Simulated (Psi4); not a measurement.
# BaF (SMILES [F][Ba]): UHF/def2-SVP (core potential, sweep point 1)

Aim: the vertical electron affinity of BaF at UHF/def2-SVP (core potential, sweep point 1), from 2 runs. 

The results are computed with Psi4 1.11.

**1. Starting point**

The species is BaF (2 atoms), typed as a doublet with charge 0. As SMILES, `[F][Ba]`. Geometry: a GFN2-xTB relaxation, a rough one for these elements and not checked as a minimum.

Bond lengths: F1–Ba2 1.980 Å.

**2. The energy at UHF/def2-SVP (core potential, sweep point 1)**

input.dat reads:

```
memory 1600 mb

molecule mol {
  0 2
  F      0.000000     0.000000     0.000000
  Ba     0.000000     0.000000     1.980320
  symmetry c1
}

set basis def2-SVP
set reference uhf
set puream true
set scf_type pk
set maxiter 150

energy('scf')
print_variables()
```

Started as:

```console
$ psi4 input.dat output.dat -n 1
```

output.dat:

```text
Psi4 1.11 release

   => Loading Basis Set <=

    Name: DEF2-SVP
    Role: ORBITAL
    Keyword: BASIS

    !!!  WARNING: ECP capability is in beta. Please check occupations closely.  !!!

         ---------------------------------------------------------
                                   SCF
                              UHF Reference
                        1 Threads,   1525 MiB Core
         ---------------------------------------------------------

  ==> Geometry <==

    Molecular point group: c1
    Full point group: C_inf_v

    Geometry (in Angstrom), charge = 0, multiplicity = 2:

       Center              X                  Y                   Z               Mass
    ------------   -----------------  -----------------  -----------------  -----------------
         F            0.000000000000     0.000000000000    -1.740536427647    18.998403162730
         BA           0.000000000000     0.000000000000     0.239783572353   137.905247000000

  Running in c1 symmetry.

  Rotational constants: A = ************  B =      0.25743  C =      0.25743 [cm^-1]
  Rotational constants: A = ************  B =   7717.58834  C =   7717.58834 [MHz]
  Nuclear repulsion =   24.049622768188978

  Charge       = 0
  Multiplicity = 2
  Electrons    = 19
  Nalpha       = 10
  Nbeta        = 9

  ==> Algorithm <==

[... 69 lines left out ...]
                        Total Energy        Delta E     RMS |[F,P]|
[... 2 lines left out ...]
   @UHF iter   1:  -124.39260545406049   -2.99887e-01   1.09092e-02 ADIIS/DIIS
[... 1 line left out ...]
   @UHF iter   3:  -124.49326170025176   -5.18716e-02   4.01973e-04 ADIIS/DIIS
[... 1 line left out ...]
   @UHF iter   5:  -124.49414454889894   -1.36648e-04   5.35145e-05 DIIS
[... 1 line left out ...]
   @UHF iter   7:  -124.49419793971411   -1.32539e-05   1.16082e-05 DIIS
[... 1 line left out ...]
   @UHF iter   9:  -124.49420099891074   -5.86649e-08   3.28583e-07 DIIS
[... 4 lines left out ...]
   @Spin Contamination Metric:   4.780402173E-04
[... 1 line left out ...]
   @S^2 Observed:                7.504780402E-01
[... 1 line left out ...]
   @S   Observed:                5.000000000E-01
[... 41 lines left out ...]
  @UHF Final Energy:  -124.49420099891074
[... 4 lines left out ...]
    One-Electron Energy =                -229.8077292054469751
[... 1 line left out ...]
    Total Energy =                       -124.4942009989107419
[... 22 lines left out ...]
 L = 1.  Multiply by 2.5417464519 to convert [e a0] to [Debye]
 Dipole X            :         -0.0000003            0.0000000           -0.0000003
 Dipole Y            :          0.0000023            0.0000000            0.0000023
 Dipole Z            :         25.5920262          -25.0709816            0.5210446
 Magnitude           :                                                    0.5210446

 ------------------------------------------------------------------------------------

	total time  =          1 seconds =       0.02 minutes

  Variable Map:
  ----------------------------------------------------------------------------
  "CURRENT ENERGY"           =>    -124.494200998911
  "CURRENT REFERENCE ENERGY" =>    -124.494200998911
  "DD SOLVATION ENERGY"      =>       0.000000000000
  "HF KINETIC ENERGY"        =>     107.001023277606
  "HF POTENTIAL ENERGY"      =>    -231.495224276516
  "HF TOTAL ENERGY"          =>    -124.494200998911
  "HF VIRIAL RATIO"          =>       2.163486078782
  "NUCLEAR REPULSION ENERGY" =>      24.049622768189
  "ONE-ELECTRON ENERGY"      =>    -229.807729205447
  "PCM POLARIZATION ENERGY"  =>       0.000000000000
  "PE ENERGY"                =>       0.000000000000
  "SCF ITERATION ENERGY"     =>    -124.494200998911
  "SCF ITERATIONS"           =>       9.000000000000
  "SCF TOTAL ENERGY"         =>    -124.494200998911
  "TWO-ELECTRON ENERGY"      =>      81.263905438347

  Array Variable Map:
  ----------------------------------------------------------------------------
  "CURRENT DIPOLE"           =>      -0.000000288289 ... 0.521044579854 1 by 3
  "SCF DIPOLE"               =>      -0.000000288289 ... 0.521044579854 1 by 3
  "SCF TOTAL ENERGIES"       =>    -124.092718212173 ... -124.494200998911 1 by 10

    Psi4 run time: 0:00:00.82
```

Run time: 1.7 s. Hardware: 1 thread of Intel Xeon Platinum 8488C (Sapphire Rapids), shared host; peak memory 0.2 GiB.

**3. The singlet anion at the same level**

baf.dat reads:

```
memory 1600 MB

molecule {
  -1 1
  F      0.000000     0.000000     0.000000
  Ba     0.000000     0.000000     1.980320
  symmetry c1
}

set basis def2-SVP
set puream true
set scf_type pk

energy("hf")
```

Started as:

```console
$ psi4 -i baf.dat -o baf.out -n 1
```

baf.out (excerpt; [...] marks lines left out):

```text
[...]
    !!!  WARNING: ECP capability is in beta. Please check occupations closely.  !!!
[...]
  Running in c1 symmetry.
[...]
  Nuclear repulsion =   24.049622768188978
[...]
  Multiplicity = 1
[...]
  Nalpha       = 10
  Nbeta        = 10
[...]
   @RHF iter   1:  -124.36719220411048   -2.74474e-01   1.10726e-02 DIIS/ADIIS
[...]
   @RHF iter   8:  -124.49032294227638   -9.58612e-09   2.46706e-07 DIIS
[...]
  @RHF Final Energy:  -124.49032294227638
   => Energetics <=
    Nuclear Repulsion Energy =             24.0496227681889785
    One-Electron Energy =                -232.5051699367087679
    Two-Electron Energy =                  83.9652242262434072
    Total Energy =                       -124.4903229422763786
[...]
 Multipole Moments:
 ------------------------------------------------------------------------------------
     Multipole            Electronic (a.u.)      Nuclear  (a.u.)        Total (a.u.)
 ------------------------------------------------------------------------------------
 L = 1.  Multiply by 2.5417464519 to convert [e a0] to [Debye]
 Dipole X            :         -0.0000000            0.0000000           -0.0000000
 Dipole Y            :          0.0000000            0.0000000            0.0000000
 Dipole Z            :         24.1238855          -25.0709816           -0.9470962
 Magnitude           :                                                    0.9470962
[...]
```

Run time: 1.7 s. Hardware: 1 thread of Intel Xeon Platinum 8488C (Sapphire Rapids), shared host; peak memory 0.2 GiB.

**4. Results**

At UHF/def2-SVP (core potential, sweep point 1):

| quantity | value |
| --- | --- |
| doublet BaF: total energy | -124.49420 Eh |
| doublet BaF: dipole moment | 1.32 D |
| doublet BaF: HOMO energy (highest over α and β) | -4.24 eV |
| doublet BaF: LUMO energy (lowest over α and β) | 0.23 eV |
| doublet BaF: ⟨S²⟩ | 0.750 |
| singlet anion: total energy | -124.49032 Eh |
| singlet anion: HOMO energy | -0.08 eV |
| singlet anion: LUMO energy | 4.36 eV |
| singlet anion: HOMO–LUMO gap | 4.45 eV |
| vertical electron affinity (to the singlet anion) | -0.106 eV |

In words: The anion lies 0.11 eV (10.2 kJ/mol) above the neutral: the electron isn't bound at this level, and such a value depends on the basis. Without diffuse functions anions come out too high. Hartree–Fock misses the correlation that binds many anions.
